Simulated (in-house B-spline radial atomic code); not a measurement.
# Ra⁷³⁺: starting-point dependence of G0W0 and RPA

G0W0 and RPA are one-shot methods. How much does the choice of start matter for Ra⁷³⁺?

Program: an in-house B-spline radial atomic code, version 1. Level of theory: RPA, second order, AC-SOSEX and G0W0 (contour deformation) on a non-relativistic mean field, all electrons; no spin-orbit coupling, Breit or QED terms. These are calculated values, not measurements, unless marked.

## 1. Starting point

| Item | Value |
| --- | --- |
| element | radium (Z = 88) |
| charge | +73 |
| electrons | 15 |
| configuration | [Ne] 3s2 3p3 |
| Hamiltonian | non-relativistic, point nucleus |
| starts | Hartree-Fock, PBE, r2SCAN0, PBE0, TPSS |

The outer shells:

Ra73+
```
[Ne] core
3s [↑↓]
3p [↑ ][↑ ][↑ ]
```

## 2. The run with the Hartree-Fock start

Settings of the run:

```ini
Z = 88
electrons = 15.0
configuration = [Ne] 3s2 3p3
hamiltonian = nr
method = hf
lmax = 9
spin_polarised = True
box_radius = 1.59
intervals = 46
```

The run is started by

```sh
$ python run_gw.py task.json out
```

task.json lists these runs, among others, and the program works through them in turn.

From the run's result record (rounded, not every field):

```text
{
  "status": "converged",
  "energies [hartree]": {
    "mean_field": -16447.22154,
    "exx_total": -16447.22154,
    "exchange": -176.0132898,
    "rpa": -1.3541126,
    "rpa_summed": -1.3484043,
    "direct_second_order": -1.4686588,
    "second_order_exchange": 0.54318409,
    "sosex": 0.50791578
  },
  "rpa_by_multipole [hartree]": [-0.162107, -0.801398, -0.202982, -0.114754, -0.0355925, -0.0156404, -0.00793089, -0.004428, -0.00265086, -0.000786885, -0.000132631],
  "polarisability [bohr^3: independent particles, RPA]": [0.00316337, 0.00219818],
  "gap [hartree]": 10.98213,
  "levels [hartree]": [
    {"name": "3p up", "occ": 1, "e": -330.6579, "sx": -9.718051, "vxc": -9.718051, "sc": -0.03420111, "z": 0.9885597, "qp": -330.6929, "tail": -0.0008115849},
    {"name": "3s down", "occ": 1, "e": -334.7512, "sx": -7.121085, "vxc": -7.121085, "sc": -0.3959708, "z": 0.9881358, "qp": -335.1479, "tail": -0.0007213046},
    {"name": "3s up", "occ": 1, "e": -338.258, "sx": -10.66689, "vxc": -10.66689, "sc": 0.8921606, "z": 0.893087, "qp": -337.3664, "tail": -0.0006241175},
    {"name": "2p down", "occ": 1, "e": -792.1624, "sx": -22.17183, "vxc": -22.17183, "sc": 0.235977, "z": 0.9938772, "qp": -791.9273, "tail": -0.0008946113},
    {"name": "3p down", "occ": 0, "e": -323.7691, "sx": -2.805658, "vxc": -2.805658, "sc": -0.2225174, "z": 0.9878009, "qp": -323.9924, "tail": -0.0008101636}
  ]
}
```

Run time: 2 s. Hardware: 1 thread, shared host.

In the record, exx_total is the Hartree-Fock functional on the start's orbitals, rpa_summed the RPA energy up to lmax and rpa the same with the tail beyond it, gap the smallest same-spin excitation energy of the start. For a level, e is the start's value, sx and sc the exchange and correlation self-energies, vxc the start's own term, z the quasi-particle weight, and qp = e + sx − vxc + sc + tail. Deeper levels of weight under 0.85 meet poles of the self-energy and are not shown.

The 3p↑ level moves from -8997.7 to -8998.6 eV (weight 0.99).

The largest part of the RPA energy comes from multipole 1 (59 % of the sum).

## 3. The run with the PBE start

Settings: those of step 2 with these lines changed.

```diff
@@ -4,3 +4,3 @@
 hamiltonian = nr
-method = hf
+method = pbe,pbe
 lmax = 9
```

Main fields:

```text
{
  "status": "converged",
  "energies [hartree]": {
    "mean_field": -16447.09373,
    "exx_total": -16447.2129,
    "exchange": -175.9865468,
    "rpa": -1.5770557,
    "rpa_summed": -1.5713331,
    "direct_second_order": -1.8164021,
    "second_order_exchange": 0.6850088,
    "sosex": 0.60818288
  },
  "rpa_by_multipole [hartree]": [-0.164887, -0.996144, -0.218192, -0.124423, -0.0359507, -0.0157439, -0.00796862, -0.00444395, -0.00265837, -0.000788874, -0.000132916],
  "polarisability [bohr^3: independent particles, RPA]": [0.0050602, 0.0029489],
  "gap [hartree]": 6.457169,
  "levels [hartree]": [
    {"name": "3p up", "occ": 1, "e": -328.0244, "sx": -9.739522, "vxc": -7.108033, "sc": 0.002582873, "z": 0.9763949, "qp": -330.6541, "tail": -0.0007954252},
    {"name": "3s down", "occ": 1, "e": -332.9052, "sx": -7.15316, "vxc": -5.307325, "sc": -0.48816, "z": 0.9793004, "qp": -335.2399, "tail": -0.0007280845},
    {"name": "2p down", "occ": 1, "e": -784.9755, "sx": -22.16889, "vxc": -14.98592, "sc": 0.2821832, "z": 0.9937669, "qp": -791.8772, "tail": -0.0009091705},
    {"name": "3p down", "occ": 0, "e": -326.448, "sx": -2.834205, "vxc": -5.525607, "sc": -0.286747, "z": 0.9763769, "qp": -324.0442, "tail": -0.0008124383}
  ]
}
```

Run time: 2 s. Hardware: 1 thread, shared host.

The 3p↑ level moves from -8926.0 to -8997.6 eV (weight 0.98).

## 4. The run with the r2SCAN0 start

Settings: those of step 3 with these lines changed.

```diff
@@ -4,3 +4,3 @@
 hamiltonian = nr
-method = pbe,pbe
+method = r2scan0
 lmax = 9
```

Main fields:

```text
{
  "status": "converged",
  "energies [hartree]": {
    "mean_field": -16447.78546,
    "exx_total": -16447.21898,
    "exchange": -176.0039916,
    "rpa": -1.4882361,
    "rpa_summed": -1.4825333,
    "direct_second_order": -1.6709694,
    "second_order_exchange": 0.62542454,
    "sosex": 0.56761845
  },
  "rpa_by_multipole [hartree]": [-0.163702, -0.918951, -0.212093, -0.12042, -0.0357612, -0.0156743, -0.00793694, -0.0044275, -0.00264901, -0.000786113, -0.000132486],
  "polarisability [bohr^3: independent particles, RPA]": [0.00426499, 0.00266649],
  "gap [hartree]": 7.83807,
  "levels [hartree]": [
    {"name": "3p up", "occ": 1, "e": -328.8749, "sx": -9.729076, "vxc": -7.945349, "sc": -0.01642954, "z": 0.9820094, "qp": -330.6758, "tail": -0.0008029734},
    {"name": "3s down", "occ": 1, "e": -333.3978, "sx": -7.134681, "vxc": -5.781146, "sc": -0.4540812, "z": 0.9829611, "qp": -335.2061, "tail": -0.0007198204},
    {"name": "2p down", "occ": 1, "e": -787.4546, "sx": -22.17194, "vxc": -17.4623, "sc": 0.2647, "z": 0.9771189, "qp": -791.9005, "tail": -0.0008781938},
    {"name": "3p down", "occ": 0, "e": -325.5597, "sx": -2.820194, "vxc": -4.613476, "sc": -0.2573655, "z": 0.9815043, "qp": -324.0246, "tail": -0.0008057307}
  ]
}
```

Wall time 2.1 s (1 thread, shared host).

The 3p↑ level moves from -8949.1 to -8998.1 eV (weight 0.98).

## 5. The run with the PBE0 start

Settings: those of step 4 with these lines changed.

```diff
@@ -4,3 +4,3 @@
 hamiltonian = nr
-method = r2scan0
+method = pbe0
 lmax = 9
```

Main fields:

```text
{
  "status": "converged",
  "energies [hartree]": {
    "mean_field": -16447.29045,
    "exx_total": -16447.21672,
    "exchange": -175.9935862,
    "rpa": -1.5044043,
    "rpa_summed": -1.4986852,
    "direct_second_order": -1.6958907,
    "second_order_exchange": 0.63555094,
    "sosex": 0.57484303
  },
  "rpa_by_multipole [hartree]": [-0.164177, -0.932076, -0.21362, -0.121255, -0.0358606, -0.0157181, -0.00795932, -0.00444006, -0.00265656, -0.000788404, -0.000132846],
  "polarisability [bohr^3: independent particles, RPA]": [0.00438624, 0.00271127],
  "gap [hartree]": 7.591949,
  "levels [hartree]": [
    {"name": "3p up", "occ": 1, "e": -328.6968, "sx": -9.734112, "vxc": -7.77476, "sc": -0.0120323, "z": 0.9809806, "qp": -330.669, "tail": -0.0008048307},
    {"name": "3s down", "occ": 1, "e": -333.3899, "sx": -7.145251, "vxc": -5.784603, "sc": -0.4615581, "z": 0.9822356, "qp": -335.2128, "tail": -0.0007231364},
    {"name": "2p down", "occ": 1, "e": -786.7892, "sx": -22.16965, "vxc": -16.7995, "sc": 0.2649897, "z": 0.9929649, "qp": -791.8953, "tail": -0.0008945115},
    {"name": "3p down", "occ": 0, "e": -325.7979, "sx": -2.827062, "vxc": -4.863638, "sc": -0.2659459, "z": 0.9804662, "qp": -324.0281, "tail": -0.0008095132}
  ]
}
```

It took 2.1 s on 1 thread, shared host.

The 3p↑ level moves from -8944.3 to -8998.0 eV (weight 0.98).

## 6. The run with the TPSS start

Settings: those of step 5 with these lines changed.

```diff
@@ -4,3 +4,3 @@
 hamiltonian = nr
-method = pbe0
+method = tpss,tpss
 lmax = 9
```

Main fields:

```text
{
  "status": "converged",
  "energies [hartree]": {
    "mean_field": -16448.04282,
    "exx_total": -16447.2164,
    "exchange": -175.9927725,
    "rpa": -1.568187,
    "rpa_summed": -1.5624705,
    "direct_second_order": -1.8016634,
    "second_order_exchange": 0.67885274,
    "sosex": 0.60406205
  },
  "rpa_by_multipole [hartree]": [-0.164629, -0.988752, -0.217448, -0.124024, -0.0359146, -0.0157278, -0.00796035, -0.00443929, -0.00265557, -0.000788048, -0.000132775],
  "polarisability [bohr^3: independent particles, RPA]": [0.0049809, 0.00292273],
  "gap [hartree]": 6.587697,
  "levels [hartree]": [
    {"name": "3p up", "occ": 1, "e": -328.0719, "sx": -9.736249, "vxc": -7.150984, "sc": -0.0001867017, "z": 0.9771158, "qp": -330.6581, "tail": -0.0007959858},
    {"name": "3s down", "occ": 1, "e": -332.9245, "sx": -7.148901, "vxc": -5.321669, "sc": -0.4844543, "z": 0.9797254, "qp": -335.2369, "tail": -0.0007268023},
    {"name": "2p down", "occ": 1, "e": -785.1134, "sx": -22.16746, "vxc": -15.11745, "sc": 0.2792885, "z": 0.993941, "qp": -791.885, "tail": -0.0008961926},
    {"name": "3p down", "occ": 0, "e": -326.3368, "sx": -2.830902, "vxc": -5.407536, "sc": -0.2823541, "z": 0.9770169, "qp": -324.0433, "tail": -0.0008106778}
  ]
}
```

It took 2.1 s on 1 thread, shared host.

Highest level 3p↑: -8927.3 eV in the start, -8997.7 eV after G0W0, weight 0.98.

## 7. All runs in one table

```csv
start,level,mean field (eV),G0W0 (eV),weight,RPA (hartree),RPA+SOSEX (hartree),"α, direct RPA (bohr³)",time,miss (eV)
Hartree-Fock,3p↑,-8997.7,-8998.6,0.989,-1.35411,-0.84620,0.002198,2 s,-201
PBE,3p↑,-8926.0,-8997.6,0.976,-1.57706,-0.96887,0.002949,2 s,-202
r2SCAN0,3p↑,-8949.1,-8998.1,0.982,-1.48824,-0.92062,0.002666,2.1 s,-202
PBE0,3p↑,-8944.3,-8998.0,0.981,-1.50440,-0.92956,0.002711,2.1 s,-202
TPSS,3p↑,-8927.3,-8997.7,0.977,-1.56819,-0.96412,0.002923,2.1 s,-202
```

The miss is the G0W0 removal energy (the level with its sign changed) less the tabulated theoretical ionisation energy, 9200.0 ± 90 eV. Times are single runs on a shared host.

## 8. What came out

| quantity | value |
| --- | --- |
| highest level, mean field (range over the runs) | -8997.7 to -8926.0 eV |
| highest level, G0W0 (range over the runs) | -8998.6 to -8997.6 eV |
| RPA correlation energy | -1.577 to -1.354 hartree |
| RPA+SOSEX | -0.9689 to -0.8462 hartree |
| tabulated theoretical ionisation energy (3p shell) | 9200.0 ± 90 eV (NIST Atomic Spectra Database, ionization energies) |
| G0W0 removal energy less that value | -202 to -201 eV |

**Reading.** The starts spread the highest level over 71.7 eV; after G0W0 1.1 eV remain, 1.5 % of that. Semilocal starts leave the level too high; G0W0 lowers it by 70 to 72 eV. RPA gives the most correlation on PBE and the least on Hartree-Fock (14 % apart); over the runs it loosely follows the gap of the start, as smaller excitation energies give more correlation. All runs miss the tabulated theoretical ionisation energy, 9200.0 ± 90 eV, by about -202 eV (-2.2 %), far more than they differ among themselves. Relativity is left out, and for this shell its effect can be as large as the miss, so the comparison tests the Hamiltonian as much as the method. Read as a removal energy, the bare PBE level is off by -274 eV (-3.0 %) and the nearest bare level, Hartree-Fock's, by -202 eV. For so heavy an element the non-relativistic levels are a model, not the real atom's.
